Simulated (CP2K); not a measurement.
# CH3FInO (SMILES C[O][In][F]) at PM3

What is the vertical ionisation energy of CH3FInO at PM3? 

The calculation is run with CP2K 2026.2.

2 further runs of the same task are left out: 2 set aside as unsound or not needed.

### Step 1. Starting point

CH3FInO: 7 atoms, total charge 0, spin state doublet. As SMILES, `C[O][In][F]`. Geometry: relaxed at PBE0-D4/def2-TZVP. This is one conformer, not always the lowest.

Bond lengths: C1–O2 1.411 Å, O2–In3 2.011 Å, In3–F4 1.974 Å, C1–H5 1.097 Å, C1–H6 1.096 Å, C1–H7 1.096 Å. Angles: C1–O2–In3 118.1°, O2–In3–F4 112.2°, O2–C1–H5 113.9°, O2–C1–H6 109.5°, O2–C1–H7 109.6°, H5–C1–H6 107.6°, H5–C1–H7 107.6°, H6–C1–H7 108.5°.

### Step 2. The energy at PM3

molecule.xyz reads:

```xyz
7

C      0.217500     0.862700     0.000100
O     -0.179700     0.100900     1.119400
In    -0.613900    -1.842300     0.837000
F     -0.411800    -2.383600    -1.050100
H      0.236200     0.296400    -0.939300
H     -0.472900     1.703600    -0.133600
H      1.224600     1.262300     0.166500
```

molecule.inp reads:

```
&GLOBAL
  PROJECT molecule
  RUN_TYPE ENERGY
  PRINT_LEVEL MEDIUM
&END GLOBAL

&FORCE_EVAL
  METHOD QUICKSTEP
  &DFT
    MULTIPLICITY 2
    UNRESTRICTED_KOHN_SHAM T
    &QS
      METHOD PM3
      EPS_DEFAULT 1.0E-10
      &SE
        &COULOMB
          CUTOFF [angstrom] 50
          RC_RANGE [angstrom] 0
        &END COULOMB
        &EXCHANGE
          CUTOFF [angstrom] 50
          RC_RANGE [angstrom] 0
        &END EXCHANGE
      &END SE
    &END QS
    &POISSON
      PERIODIC NONE
      POISSON_SOLVER ANALYTIC
    &END POISSON
    &SCF
      SCF_GUESS ATOMIC
      EPS_SCF 1.0E-07
      MAX_SCF 100
      ADDED_MOS 4
      &DIAGONALIZATION
        ALGORITHM STANDARD
      &END DIAGONALIZATION
      &MIXING
        METHOD DIRECT_P_MIXING
        ALPHA 0.4
      &END MIXING
    &END SCF
    &PRINT
      &MOMENTS
        PERIODIC F
        REFERENCE COM
        MAX_MOMENT 1
      &END MOMENTS
      &MO ON
        ENERGIES T
        OCCUPATION_NUMBERS T
        NDIGITS 6
        &EACH
          QS_SCF 0
        &END EACH
        ADD_LAST NUMERIC
      &END MO
      &HIRSHFELD OFF
      &END HIRSHFELD
    &END PRINT
  &END DFT
  &SUBSYS
    &CELL
      ABC 11.8 14.1 12.2
      PERIODIC NONE
    &END CELL
    &TOPOLOGY
      COORD_FILE_NAME molecule.xyz
      COORD_FILE_FORMAT XYZ
      &CENTER_COORDINATES
      &END CENTER_COORDINATES
    &END TOPOLOGY
  &END SUBSYS
&END FORCE_EVAL
```

The run is started by

```console
$ OMP_NUM_THREADS=1 cp2k.psmp molecule.inp > molecule.out
```

Standard output (excerpt; [...] marks lines left out):

```text
CP2K| version string:                                       CP2K version 2026.2
[...]
 GLOBAL| Method name                                                        CP2K
[...]
 GLOBAL| Run type                                                         ENERGY
[...]
                             - Atoms:                                          7
[...]
                             - Spherical basis functions:                     19
[...]
 Number of electrons:                                                         12
[...]
     1 P_Mix/Diag. 0.40E+00    0.0     0.53613812       -30.7661763898 -3.08E+01
[...]
    27 DIIS/Diag.  0.69E-07    0.0     0.00000008       -34.9840503116 -1.14E-13
  *** SCF run converged in    27 steps ***
  Core-core repulsion energy [eV]:                           1127.18384900498950
  Core Hamiltonian energy [eV]:                             -1579.31006515399872
  Two-electron integral energy [eV]:                         -999.67641147234383
  Electronic energy [eV]:                                   -2079.14827089017081
  Total energy [eV]:                                         -951.96442188518131
  Atomic reference energy [eV]:                               949.38985101711478
  Heat of formation [kcal/mol]:                               -59.37101935361871
[...]
 SE_DIPOLE| Moment [Debye]         -0.11235460      -0.90351968      -0.66201001
 SE_DIPOLE| Derivative [a.u.]       0.00000000       0.00000000       0.00000000
 ENERGY| Total FORCE_EVAL ( QS ) energy [hartree]            -34.984050311568978
[...]
```

It took 0.31 s on 1 thread of Arm Neoverse V1, shared host.

### Step 3. The singlet cation, same level

molecule.xyz is that of step 2.

calc.inp reads:

```
&force_eval
  method QUICKSTEP
  &dft
    charge 1
    &qs
      method PM3
      eps_default 1.0E-10
      &se
        &coulomb
          cutoff [angstrom] 50
          rc_range [angstrom] 0
        &end
        &exchange
          cutoff [angstrom] 50
          rc_range [angstrom] 0
        &end
      &end
    &end
    &poisson
      periodic NONE
      poisson_solver ANALYTIC
    &end
    &scf
      scf_guess ATOMIC
      eps_scf 1.0E-07
      max_scf 100
      added_mos 4
      &diagonalization
        algorithm STANDARD
      &end
      &mixing
        method DIRECT_P_MIXING
        alpha 0.4
      &end
    &end
    &print
      &moments
        periodic F
        reference COM
        max_moment 1
      &end
      &mo ON
        energies T
        occupation_numbers T
        ndigits 6
        &each
          qs_scf 0
        &end
        add_last NUMERIC
      &end
      &hirshfeld OFF
      &end
    &end
  &end
  &subsys
    &cell
      abc 11.8 14.1 12.2
      periodic NONE
    &end
    &topology
      coord_file_name molecule.xyz
      coord_file_format XYZ
      &center_coordinates
      &end
    &end
  &end
&end

&global
  project calc
  run_type ENERGY
  print_level MEDIUM
&end
```

The run is started by

```console
$ OMP_NUM_THREADS=1 cp2k.psmp -i calc.inp > calc.out 2>&1
```

Standard output (excerpt; [...] marks lines left out):

```text
CP2K| version string:                                       CP2K version 2026.2
[...]
 GLOBAL| Method name                                                        CP2K
[...]
 GLOBAL| Run type                                                         ENERGY
[...]
                             - Atoms:                                          7
[...]
                             - Spherical basis functions:                     19
[...]
 Number of electrons:                                                         22
[...]
     1 P_Mix/Diag. 0.40E+00    0.0     0.75655564       -30.2603886561 -3.03E+01
[...]
    43 DIIS/Diag.  0.79E-07    0.0     0.00000010       -34.5965782793 -4.26E-14
  *** SCF run converged in    43 steps ***
  Core-core repulsion energy [eV]:                           1127.18384900498950
  Core Hamiltonian energy [eV]:                             -1542.77189259041461
  Two-electron integral energy [eV]:                        -1051.66545619114004
  Electronic energy [eV]:                                   -2068.60462068598463
  Total energy [eV]:                                         -941.42077168099524
  Atomic reference energy [eV]:                               949.38985101711478
  Heat of formation [kcal/mol]:                               183.77134976695001
[...]
 SE_DIPOLE| Moment [Debye]         -0.07524023      -1.39954826      -1.51639331
 SE_DIPOLE| Derivative [a.u.]       0.00000000       0.00000000       0.00000000
 ENERGY| Total FORCE_EVAL ( QS ) energy [hartree]            -34.596578279284017
[...]
```

It took 0.3 s on 1 thread of Arm Neoverse V1, shared host.

### Step 4. Outcome

Level: PM3.

| quantity | value |
| --- | --- |
| doublet CH3FInO: total energy | -34.98405 Eh |
| doublet CH3FInO: dipole moment | 1.13 D |
| doublet CH3FInO: HOMO energy (highest over α and β) | -10.90 eV |
| doublet CH3FInO: LUMO energy (lowest over α and β) | -2.74 eV |
| doublet CH3FInO: heat of formation | -59.4 kcal/mol |
| singlet cation: total energy | -34.59658 Eh |
| singlet cation: HOMO energy | -16.78 eV |
| singlet cation: LUMO energy | -10.06 eV |
| singlet cation: HOMO–LUMO gap | 6.73 eV |
| singlet cation: heat of formation | 183.8 kcal/mol |
| vertical ionisation energy (to the singlet cation) | 10.544 eV |

**Reading.** Removing an electron at fixed nuclei costs 10.54 eV (1017 kJ/mol). Only the singlet of the ionised species was computed; a triplet could lie lower.
